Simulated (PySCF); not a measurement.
**H₄OSeSi: core binding energies at several levels of theory**

How much do the core binding energies of H₄OSeSi (`O[SiH2][SeH]`) depend on the level of theory, and what does each level cost?

Computed with PySCF 2.14.0, with density-fitted response routines of our own, on a single molecule in the gas phase. Atoms count from 0, in the outputs and in this text.

**1. Starting geometry**

7 atoms, charge 0, multiplicity 1; geometry from: GFN2-xTB. The atoms were then displaced at random by about 0.01 Å, so the start is not that level's minimum.

Bonds of the start (Å): O0–Si1 1.62, Si1–Se2 2.29, O0–H3 0.94, Si1–H4 1.46, Si1–H5 1.45, Se2–H6 1.45.

**2. Relaxing the molecule at PBE0-D3(BJ)/def2-SVP**

Job settings and geometry (Å):

```
{"job": {"xc": "PBE0", "basis": "def2-SVP", "d3": "d3bj", "grid": 1, "shake": 0.01, "kind": "geom"}, "charge": 0, "multiplicity": 1}
O     -1.202400    -0.757280     0.282730
Si    -0.303090     0.572140     0.074510
Se     1.741810    -0.029220    -0.766770
H     -1.303350    -1.401890    -0.392760
H     -0.807870     1.488090    -0.941790
H     -0.162380     1.082970     1.426630
H      2.071230    -0.983910     0.267530
```

Run with:

```sh
$ OMP_NUM_THREADS=1 python probes_run.py task.json out
```

One launch serves the whole session: the jobs run in the order shown.

Log:

```text
step   0  E = -2767.80328514  max force = 0.023257
step   1  E = -2767.80735328  max force = 0.006420
step   2  E = -2767.80777249  max force = 0.003036
step   3  E = -2767.80782426  max force = 0.000704
step   4  E = -2767.80783828  max force = 0.000369
optimisation converged
```

It took 12 s on 1 thread of Arm Neoverse V1, shared host; peak memory 0.36 GiB.

Relaxation path:

```tsv
step	energy from step 0 (eV)	largest force component (eV/Å)
0	0.0000	1.1959
1	-0.1107	0.3301
2	-0.1221	0.1561
3	-0.1235	0.0362
4	-0.1239	0.0190
```

Close pairs (by a distance rule), those that changed most:

```tsv
bond	before (Å)	after (Å)	change (Å)
O0–Si1	1.618	1.661	+0.042
Si1–H4	1.458	1.493	+0.034
Si1–H5	1.452	1.484	+0.032
Se2–H6	1.446	1.472	+0.026
O0–H3	0.939	0.962	+0.023
Si1–Se2	2.292	2.283	-0.008
```

The end geometry stands in the next job.

```tsv
at the end point	value
point group (found at 0.08 Å tolerance)	C1
rotational constants (GHz, main isotopes)	17.278, 2.364, 2.171
dipole moment (D)	0.82
```

**3. X-ray photoelectron lines: SCAN, X2C**

Job settings and geometry (Å):

```
{"job": {"kind": "xps"}, "charge": 0, "multiplicity": 1}
O     -1.086685    -0.862641     0.361283
Si    -0.153848     0.493984     0.144106
Se     1.890872     0.027342    -0.758301
H     -1.160086    -1.454350    -0.394000
H     -0.731578     1.457294    -0.838891
H     -0.037750     1.098523     1.494852
H      2.298855    -0.798528     0.389532
```

Method: delta-SCF UKS SCAN, pcX-2 on the ionised atom, pcseg-1 elsewhere, spin-free X2C.

Log:

```text
ground state, core basis on atom 0 (O), 110 functions
  cycle   1  E = -2791.09438507  |g| = 8.33e-01
  cycle   2  E = -2790.66546638  |g| = 1.69e+00
  cycle   3  E = -2791.21134388  |g| = 1.70e-01
  cycle   4  E = -2791.21768215  |g| = 7.76e-02
  cycle   5  E = -2791.21962612  |g| = 1.36e-02
  cycle   6  E = -2791.21967668  |g| = 5.12e-03
  cycle   7  E = -2791.21968491  |g| = 1.72e-03
  cycle   8  E = -2791.21968317  |g| = 3.47e-04
  E(ground) = -2791.25964923 Eh
hole in O 1s of atom 0
  cycle   1  E = -2770.60304711  |g| = 2.22e+00
  cycle   2  E = -2768.82619568  |g| = 2.53e+00
  cycle   3  E = -2771.12490812  |g| = 6.94e-01
  cycle   4  E = -2771.31482555  |g| = 3.82e-01
  cycle   5  E = -2771.40766950  |g| = 1.28e-01
  cycle   6  E = -2771.41892816  |g| = 2.95e-02
  cycle   7  E = -2771.41957048  |g| = 8.94e-03
  cycle   8  E = -2771.41962707  |g| = 2.37e-03
  cycle   9  E = -2771.41963225  |g| = 8.22e-04
  cycle  10  E = -2771.41963346  |g| = 1.82e-04
  E(ion) = -2771.46067926 Eh   <S^2> = 0.7619   hole on atom = 1.000   binding energy = 538.757 eV
ground state, core basis on atom 1 (Si), 121 functions
  cycle   1  E = -2791.28762373  |g| = 2.97e-01
  cycle   2  E = -2791.28593777  |g| = 1.25e-01
  cycle   3  E = -2791.28408885  |g| = 1.54e-01
  cycle   4  E = -2791.28854850  |g| = 1.51e-02
  cycle   5  E = -2791.28858147  |g| = 3.26e-03
  cycle   6  E = -2791.28859010  |g| = 3.58e-04
  E(ground) = -2791.28989096 Eh
hole in Si 1s of atom 1
  cycle   1  E = -2722.32086423  |g| = 4.35e+00
  cycle   2  E = -2721.78840871  |g| = 2.37e+00
  cycle   3  E = -2722.51758812  |g| = 1.06e+00
  cycle   4  E = -2723.28772846  |g| = 3.55e-01
  cycle   5  E = -2723.36847159  |g| = 1.14e-01
  cycle   6  E = -2723.37199960  |g| = 9.57e-02
  cycle   7  E = -2723.37582657  |g| = 1.78e-02
  cycle   8  E = -2723.37598705  |g| = 3.10e-03
  cycle   9  E = -2723.37599186  |g| = 1.30e-03
  cycle  10  E = -2723.37599081  |g| = 3.71e-04
  E(ion) = -2723.38548639 Eh   <S^2> = 0.7525   hole on atom = 1.000   binding energy = 1847.773 eV
hole in Si 2p of atom 1
  cycle   1  E = -2786.98262817  |g| = 1.24e+00
  cycle   2  E = -2786.43294637  |g| = 1.38e+00
  cycle   3  E = -2787.14538171  |g| = 4.55e-01
  cycle   4  E = -2787.29687550  |g| = 1.16e-01
  cycle   5  E = -2787.30327391  |g| = 7.45e-02
  cycle   6  E = -2787.30546060  |g| = 2.59e-02
  cycle   7  E = -2787.30573191  |g| = 4.11e-03
  cycle   8  E = -2787.30574228  |g| = 1.42e-03
  cycle   9  E = -2787.30574394  |g| = 4.32e-04
  E(ion) = -2787.31819085 Eh   <S^2> = 0.7524   hole on atom = 1.003   binding energy = 108.075 eV
  2p3/2 = 107.836 eV   2p1/2 = 108.461 eV
```

Wall time 8.5 s (1 thread of Arm Neoverse V1, shared host); peak memory 0.36 GiB.

The holes in one table. −ε is the ground-state orbital energy:

```tsv
hole	stands for	environment	ΔSCF (eV; 2p as the shell's mean)	−ε (eV)	⟨S²⟩
O1s on O0	O0	oxygen bonded to Si, H	538.76	517.0	0.762
Si1s on Si1	Si1	silicon bonded to O, Se, 2 H	1847.77	1794.5	0.753
Si2p on Si1	Si1	silicon bonded to O, Se, 2 H	108.04	97.2	0.752
```

With the spin-orbit splitting: Si1 2p3/2 107.84, 2p1/2 108.46 eV. The table gives each 2p level as the mean over the whole 2p shell (two parts 2p3/2, one part 2p1/2), which differs a little from the single hole in the log.

**4. Core holes by ΔSCF: B3LYP, X2C**

Same as in step 3 but for these lines:

```diff
@@ -1,2 +1,2 @@
-{"job": {"kind": "xps"}, "charge": 0, "multiplicity": 1}
+{"job": {"kind": "xps", "xc": "B3LYP"}, "charge": 0, "multiplicity": 1}
 O     -1.086685    -0.862641     0.361283
```

Method: delta-SCF UKS B3LYP, pcX-2 on the ionised atom, pcseg-1 elsewhere, spin-free X2C.

Log:

```text
ground state, core basis on atom 0 (O), 110 functions
  cycle   1  E = -2791.07933840  |g| = 8.00e-01
  cycle   2  E = -2790.81129780  |g| = 1.43e+00
  cycle   3  E = -2791.19135270  |g| = 1.18e-01
  cycle   4  E = -2791.19461624  |g| = 4.81e-02
  cycle   5  E = -2791.19537396  |g| = 7.47e-03
  cycle   6  E = -2791.19538921  |g| = 1.93e-03
  cycle   7  E = -2791.19538969  |g| = 4.70e-04
  E(ground) = -2791.19862687 Eh
hole in O 1s of atom 0
  cycle   1  E = -2770.59436718  |g| = 2.23e+00
  cycle   2  E = -2769.40685258  |g| = 2.42e+00
  cycle   3  E = -2771.23512815  |g| = 5.28e-01
  cycle   4  E = -2771.34026893  |g| = 2.99e-01
  cycle   5  E = -2771.40102429  |g| = 7.26e-02
  cycle   6  E = -2771.40436042  |g| = 1.57e-02
  cycle   7  E = -2771.40454425  |g| = 3.92e-03
  cycle   8  E = -2771.40455457  |g| = 9.45e-04
  cycle   9  E = -2771.40455464  |g| = 3.66e-04
  E(ion) = -2771.40766355 Eh   <S^2> = 0.7569   hole on atom = 1.000   binding energy = 538.540 eV
ground state, core basis on atom 1 (Si), 121 functions
  cycle   1  E = -2791.23740221  |g| = 1.70e-01
  cycle   2  E = -2791.23721998  |g| = 6.61e-02
  cycle   3  E = -2791.23720959  |g| = 5.97e-02
  cycle   4  E = -2791.23785014  |g| = 1.15e-02
  cycle   5  E = -2791.23786886  |g| = 1.76e-03
  cycle   6  E = -2791.23787138  |g| = 1.36e-04
  E(ground) = -2791.24132877 Eh
hole in Si 1s of atom 1
  cycle   1  E = -2722.30800895  |g| = 4.39e+00
  cycle   2  E = -2722.18141389  |g| = 2.22e+00
  cycle   3  E = -2722.82906598  |g| = 8.93e-01
  cycle   4  E = -2723.31180766  |g| = 3.22e-01
  cycle   5  E = -2723.38163872  |g| = 4.86e-02
  cycle   6  E = -2723.38286340  |g| = 1.46e-02
  cycle   7  E = -2723.38298848  |g| = 6.05e-03
  cycle   8  E = -2723.38300259  |g| = 2.07e-03
  cycle   9  E = -2723.38300329  |g| = 4.39e-04
  E(ion) = -2723.38647391 Eh   <S^2> = 0.7519   hole on atom = 1.000   binding energy = 1846.425 eV
hole in Si 2p of atom 1
  cycle   1  E = -2786.94006541  |g| = 1.23e+00
  cycle   2  E = -2786.66675190  |g| = 1.21e+00
  cycle   3  E = -2787.18610756  |g| = 3.35e-01
  cycle   4  E = -2787.26390815  |g| = 7.72e-02
  cycle   5  E = -2787.26772407  |g| = 1.76e-02
  cycle   6  E = -2787.26788294  |g| = 6.80e-03
  cycle   7  E = -2787.26790458  |g| = 2.00e-03
  cycle   8  E = -2787.26790610  |g| = 5.63e-04
  cycle   9  E = -2787.26790700  |g| = 1.70e-04
  E(ion) = -2787.27136814 Eh   <S^2> = 0.7528   hole on atom = 1.002   binding energy = 108.028 eV
  2p3/2 = 107.783 eV   2p1/2 = 108.404 eV
```

Run time: 11 s. Hardware: 1 thread of Arm Neoverse V1, shared host; peak memory 0.45 GiB.

The holes in one table. −ε is the ground-state orbital energy:

```tsv
hole	stands for	environment	ΔSCF (eV; 2p as the shell's mean)	−ε (eV)	⟨S²⟩
O1s on O0	O0	oxygen bonded to Si, H	538.54	521.2	0.757
Si1s on Si1	Si1	silicon bonded to O, Se, 2 H	1846.42	1804.0	0.752
Si2p on Si1	Si1	silicon bonded to O, Se, 2 H	107.99	99.8	0.753
```

With the spin-orbit splitting: Si1 2p3/2 107.78, 2p1/2 108.40 eV. The table gives each 2p level as the mean over the whole 2p shell (two parts 2p3/2, one part 2p1/2), which differs a little from the single hole in the log.

**5. Core-electron binding energies: PBE0, X2C**

Same as in step 4 but for these lines:

```diff
@@ -1,2 +1,2 @@
-{"job": {"kind": "xps", "xc": "B3LYP"}, "charge": 0, "multiplicity": 1}
+{"job": {"kind": "xps", "xc": "PBE0"}, "charge": 0, "multiplicity": 1}
 O     -1.086685    -0.862641     0.361283
```

Level: delta-SCF UKS PBE0, pcX-2 on the ionised atom, pcseg-1 elsewhere, spin-free X2C.

Log:

```text
ground state, core basis on atom 0 (O), 110 functions
  cycle   1  E = -2790.54106310  |g| = 7.27e-01
  cycle   2  E = -2790.37563713  |g| = 1.19e+00
  cycle   3  E = -2790.63671855  |g| = 9.30e-02
  cycle   4  E = -2790.63879910  |g| = 3.36e-02
  cycle   5  E = -2790.63916839  |g| = 5.53e-03
  cycle   6  E = -2790.63917788  |g| = 1.31e-03
  cycle   7  E = -2790.63917550  |g| = 3.42e-04
  E(ground) = -2790.64164758 Eh
hole in O 1s of atom 0
  cycle   1  E = -2770.05354890  |g| = 2.23e+00
  cycle   2  E = -2769.44414517  |g| = 2.18e+00
  cycle   3  E = -2770.76783075  |g| = 4.25e-01
  cycle   4  E = -2770.82909275  |g| = 2.29e-01
  cycle   5  E = -2770.86574524  |g| = 4.61e-02
  cycle   6  E = -2770.86699927  |g| = 8.71e-03
  cycle   7  E = -2770.86705370  |g| = 2.38e-03
  cycle   8  E = -2770.86705767  |g| = 7.09e-04
  cycle   9  E = -2770.86705806  |g| = 2.98e-04
  E(ion) = -2770.86942403 Eh   <S^2> = 0.7581   hole on atom = 1.000   binding energy = 538.030 eV
ground state, core basis on atom 1 (Si), 121 functions
  cycle   1  E = -2790.68033996  |g| = 2.14e-01
  cycle   2  E = -2790.67998692  |g| = 7.16e-02
  cycle   3  E = -2790.67973336  |g| = 7.77e-02
  cycle   4  E = -2790.68084121  |g| = 7.61e-03
  cycle   5  E = -2790.68084988  |g| = 1.17e-03
  cycle   6  E = -2790.68085020  |g| = 9.34e-05
  E(ground) = -2790.68353315 Eh
hole in Si 1s of atom 1
  cycle   1  E = -2721.78135665  |g| = 4.38e+00
  cycle   2  E = -2721.88216759  |g| = 2.04e+00
  cycle   3  E = -2722.43940667  |g| = 7.88e-01
  cycle   4  E = -2722.80819988  |g| = 2.67e-01
  cycle   5  E = -2722.85532878  |g| = 3.92e-02
  cycle   6  E = -2722.85590399  |g| = 1.98e-02
  cycle   7  E = -2722.85604119  |g| = 7.30e-03
  cycle   8  E = -2722.85606438  |g| = 9.28e-04
  cycle   9  E = -2722.85606496  |g| = 3.16e-04
  E(ion) = -2722.85877000 Eh   <S^2> = 0.7519   hole on atom = 1.000   binding energy = 1845.606 eV
hole in Si 2p of atom 1
  cycle   1  E = -2786.39540234  |g| = 1.22e+00
  cycle   2  E = -2786.23293723  |g| = 1.10e+00
  cycle   3  E = -2786.65898423  |g| = 2.98e-01
  cycle   4  E = -2786.71969342  |g| = 6.30e-02
  cycle   5  E = -2786.72215642  |g| = 1.37e-02
  cycle   6  E = -2786.72224842  |g| = 4.55e-03
  cycle   7  E = -2786.72225645  |g| = 1.78e-03
  cycle   8  E = -2786.72225803  |g| = 5.32e-04
  cycle   9  E = -2786.72225855  |g| = 1.72e-04
  E(ion) = -2786.72495340 Eh   <S^2> = 0.7535   hole on atom = 1.002   binding energy = 107.718 eV
  2p3/2 = 107.474 eV   2p1/2 = 108.093 eV
```

It took 11 s on 1 thread of Arm Neoverse V1, shared host; peak memory 0.44 GiB.

The holes in one table. −ε is the ground-state orbital energy:

```tsv
hole	stands for	environment	ΔSCF (eV; 2p as the shell's mean)	−ε (eV)	⟨S²⟩
O1s on O0	O0	oxygen bonded to Si, H	538.03	523.3	0.758
Si1s on Si1	Si1	silicon bonded to O, Se, 2 H	1845.61	1807.8	0.752
Si2p on Si1	Si1	silicon bonded to O, Se, 2 H	107.68	100.6	0.754
```

With the spin-orbit splitting: Si1 2p3/2 107.47, 2p1/2 108.09 eV. The table gives each 2p level as the mean over the whole 2p shell (two parts 2p3/2, one part 2p1/2), which differs a little from the single hole in the log.

**6. Core holes by ΔSCF: PBE, X2C**

Same as in step 5 but for these lines:

```diff
@@ -1,2 +1,2 @@
-{"job": {"kind": "xps", "xc": "PBE0"}, "charge": 0, "multiplicity": 1}
+{"job": {"kind": "xps", "xc": "PBE"}, "charge": 0, "multiplicity": 1}
 O     -1.086685    -0.862641     0.361283
```

With the program's defaults for keys left out, this is: delta-SCF UKS PBE, pcX-2 on the ionised atom, pcseg-1 elsewhere, spin-free X2C.

Log:

```text
ground state, core basis on atom 0 (O), 110 functions
  cycle   1  E = -2790.40911951  |g| = 8.60e-01
  cycle   2  E = -2789.70806158  |g| = 2.02e+00
  cycle   3  E = -2790.52975843  |g| = 2.05e-01
  cycle   4  E = -2790.53912163  |g| = 1.13e-01
  cycle   5  E = -2790.54340154  |g| = 2.32e-02
  cycle   6  E = -2790.54357270  |g| = 6.65e-03
  cycle   7  E = -2790.54358842  |g| = 1.73e-03
  cycle   8  E = -2790.54359028  |g| = 3.98e-04
  E(ground) = -2790.54704071 Eh
hole in O 1s of atom 0
  cycle   1  E = -2769.96699559  |g| = 2.24e+00
  cycle   2  E = -2767.61418474  |g| = 2.78e+00
  cycle   3  E = -2770.43055717  |g| = 7.42e-01
  cycle   4  E = -2770.61374653  |g| = 4.76e-01
  cycle   5  E = -2770.76129802  |g| = 1.68e-01
  cycle   6  E = -2770.78176558  |g| = 4.27e-02
  cycle   7  E = -2770.78309166  |g| = 1.33e-02
  cycle   8  E = -2770.78321424  |g| = 2.59e-03
  cycle   9  E = -2770.78322086  |g| = 6.45e-04
  cycle  10  E = -2770.78322208  |g| = 1.12e-04
  E(ion) = -2770.78651631 Eh   <S^2> = 0.7566   hole on atom = 1.000   binding energy = 537.711 eV
ground state, core basis on atom 1 (Si), 121 functions
  cycle   1  E = -2790.58528859  |g| = 2.72e-01
  cycle   2  E = -2790.58441449  |g| = 9.26e-02
  cycle   3  E = -2790.58239034  |g| = 1.34e-01
  cycle   4  E = -2790.58578598  |g| = 2.06e-02
  cycle   5  E = -2790.58585323  |g| = 4.52e-03
  cycle   6  E = -2790.58586403  |g| = 4.66e-04
  E(ground) = -2790.58958498 Eh
hole in Si 1s of atom 1
  cycle   1  E = -2721.72325993  |g| = 4.42e+00
  cycle   2  E = -2720.69467206  |g| = 2.65e+00
  cycle   3  E = -2721.46363920  |g| = 1.31e+00
  cycle   4  E = -2722.62389973  |g| = 5.12e-01
  cycle   5  E = -2722.72122310  |g| = 4.35e-01
  cycle   6  E = -2722.79598391  |g| = 1.62e-01
  cycle   7  E = -2722.80680762  |g| = 2.77e-02
  cycle   8  E = -2722.80740552  |g| = 5.44e-03
  cycle   9  E = -2722.80742029  |g| = 1.76e-03
  cycle  10  E = -2722.80742420  |g| = 4.19e-04
  E(ion) = -2722.81117267 Eh   <S^2> = 0.7515   hole on atom = 1.000   binding energy = 1844.345 eV
hole in Si 2p of atom 1
  cycle   1  E = -2786.31267320  |g| = 1.23e+00
  cycle   2  E = -2785.44901559  |g| = 1.59e+00
  cycle   3  E = -2786.43743161  |g| = 5.04e-01
  cycle   4  E = -2786.62499268  |g| = 1.66e-01
  cycle   5  E = -2786.63455422  |g| = 1.40e-01
  cycle   6  E = -2786.64241160  |g| = 2.84e-02
  cycle   7  E = -2786.64276083  |g| = 5.72e-03
  cycle   8  E = -2786.64278759  |g| = 1.75e-03
  cycle   9  E = -2786.64278842  |g| = 3.92e-04
  E(ion) = -2786.64652471 Eh   <S^2> = 0.7521   hole on atom = 1.002   binding energy = 107.296 eV
  2p3/2 = 107.042 eV   2p1/2 = 107.669 eV
```

Run time: 5.7 s. Hardware: 1 thread of Arm Neoverse V1, shared host; peak memory 0.44 GiB.

Binding energies by hole, beside the orbital energy of the ground state; the difference holds orbital relaxation and, for a density functional, its self-interaction error:

```tsv
hole	stands for	environment	ΔSCF (eV; 2p as the shell's mean)	−ε (eV)	⟨S²⟩
O1s on O0	O0	oxygen bonded to Si, H	537.71	510.9	0.757
Si1s on Si1	Si1	silicon bonded to O, Se, 2 H	1844.34	1784.5	0.751
Si2p on Si1	Si1	silicon bonded to O, Se, 2 H	107.25	95.0	0.752
```

With the spin-orbit splitting: Si1 2p3/2 107.04, 2p1/2 107.67 eV. The table gives each 2p level as the mean over the whole 2p shell (two parts 2p3/2, one part 2p1/2), which differs a little from the single hole in the log.

**7. X-ray photoelectron lines: HF, X2C**

Same as in step 6 but for these lines:

```diff
@@ -1,2 +1,2 @@
-{"job": {"kind": "xps", "xc": "PBE"}, "charge": 0, "multiplicity": 1}
+{"job": {"kind": "xps", "xc": "HF"}, "charge": 0, "multiplicity": 1}
 O     -1.086685    -0.862641     0.361283
```

Level: delta-SCF UKS HF, pcX-2 on the ionised atom, pcseg-1 elsewhere, spin-free X2C.

Log:

```text
ground state, core basis on atom 0 (O), 110 functions
  cycle   1  E = -2788.31367949  |g| = 5.38e-01
  cycle   2  E = -2788.36700049  |g| = 3.19e-01
  cycle   3  E = -2788.38455997  |g| = 4.87e-02
  cycle   4  E = -2788.38538675  |g| = 1.25e-02
  cycle   5  E = -2788.38546799  |g| = 2.91e-03
  cycle   6  E = -2788.38547371  |g| = 8.20e-04
  cycle   7  E = -2788.38547436  |g| = 2.07e-04
  E(ground) = -2788.38547436 Eh
hole in O 1s of atom 0
  cycle   1  E = -2767.80045911  |g| = 2.20e+00
  cycle   2  E = -2768.33083684  |g| = 1.14e+00
  cycle   3  E = -2768.60343535  |g| = 9.76e-02
  cycle   4  E = -2768.60619272  |g| = 1.96e-02
  cycle   5  E = -2768.60655783  |g| = 9.11e-03
  cycle   6  E = -2768.60665965  |g| = 2.75e-03
  cycle   7  E = -2768.60666960  |g| = 9.78e-04
  cycle   8  E = -2768.60667101  |g| = 3.49e-04
  E(ion) = -2768.60667101 Eh   <S^2> = 0.7682   hole on atom = 1.000   binding energy = 538.209 eV
ground state, core basis on atom 1 (Si), 121 functions
  cycle   1  E = -2788.42727786  |g| = 8.14e-02
  cycle   2  E = -2788.42764013  |g| = 2.47e-02
  cycle   3  E = -2788.42772501  |g| = 1.06e-02
  cycle   4  E = -2788.42774598  |g| = 9.02e-04
  cycle   5  E = -2788.42774639  |g| = 3.08e-04
  E(ground) = -2788.42774639 Eh
hole in Si 1s of atom 1
  cycle   1  E = -2719.43418283  |g| = 4.32e+00
  cycle   2  E = -2720.34241867  |g| = 1.04e+00
  cycle   3  E = -2720.47206249  |g| = 1.42e-01
  cycle   4  E = -2720.48038494  |g| = 4.55e-02
  cycle   5  E = -2720.48141973  |g| = 1.00e-02
  cycle   6  E = -2720.48151773  |g| = 4.71e-03
  cycle   7  E = -2720.48155843  |g| = 1.99e-03
  cycle   8  E = -2720.48157045  |g| = 8.35e-04
  cycle   9  E = -2720.48157279  |g| = 4.34e-04
  E(ion) = -2720.48157279 Eh   <S^2> = 0.7550   hole on atom = 1.000   binding energy = 1848.910 eV
hole in Si 2p of atom 1
  cycle   1  E = -2784.15097520  |g| = 1.21e+00
  cycle   2  E = -2784.41518126  |g| = 4.46e-01
  cycle   3  E = -2784.46740316  |g| = 5.82e-02
  cycle   4  E = -2784.46928354  |g| = 2.21e-02
  cycle   5  E = -2784.46967358  |g| = 8.92e-03
  cycle   6  E = -2784.46979675  |g| = 5.25e-03
  cycle   7  E = -2784.46987947  |g| = 2.46e-03
  cycle   8  E = -2784.46990472  |g| = 1.08e-03
  cycle   9  E = -2784.46990975  |g| = 4.35e-04
  E(ion) = -2784.46990975 Eh   <S^2> = 0.7666   hole on atom = 1.002   binding energy = 107.698 eV
  2p3/2 = 107.485 eV   2p1/2 = 108.080 eV
```

Wall time 7 s (1 thread of Arm Neoverse V1, shared host); peak memory 0.44 GiB.

Binding energies by hole, beside the orbital energy of the ground state; the difference holds orbital relaxation and, for a density functional, its self-interaction error:

```tsv
hole	stands for	environment	ΔSCF (eV; 2p as the shell's mean)	−ε (eV)	⟨S²⟩
O1s on O0	O0	oxygen bonded to Si, H	538.21	560.1	0.768
Si1s on Si1	Si1	silicon bonded to O, Se, 2 H	1848.91	1877.4	0.755
Si2p on Si1	Si1	silicon bonded to O, Se, 2 H	107.68	116.4	0.767
```

With the spin-orbit splitting: Si1 2p3/2 107.49, 2p1/2 108.08 eV. The table gives each 2p level as the mean over the whole 2p shell (two parts 2p3/2, one part 2p1/2), which differs a little from the single hole in the log.

(Continued in part 2 of 2.)
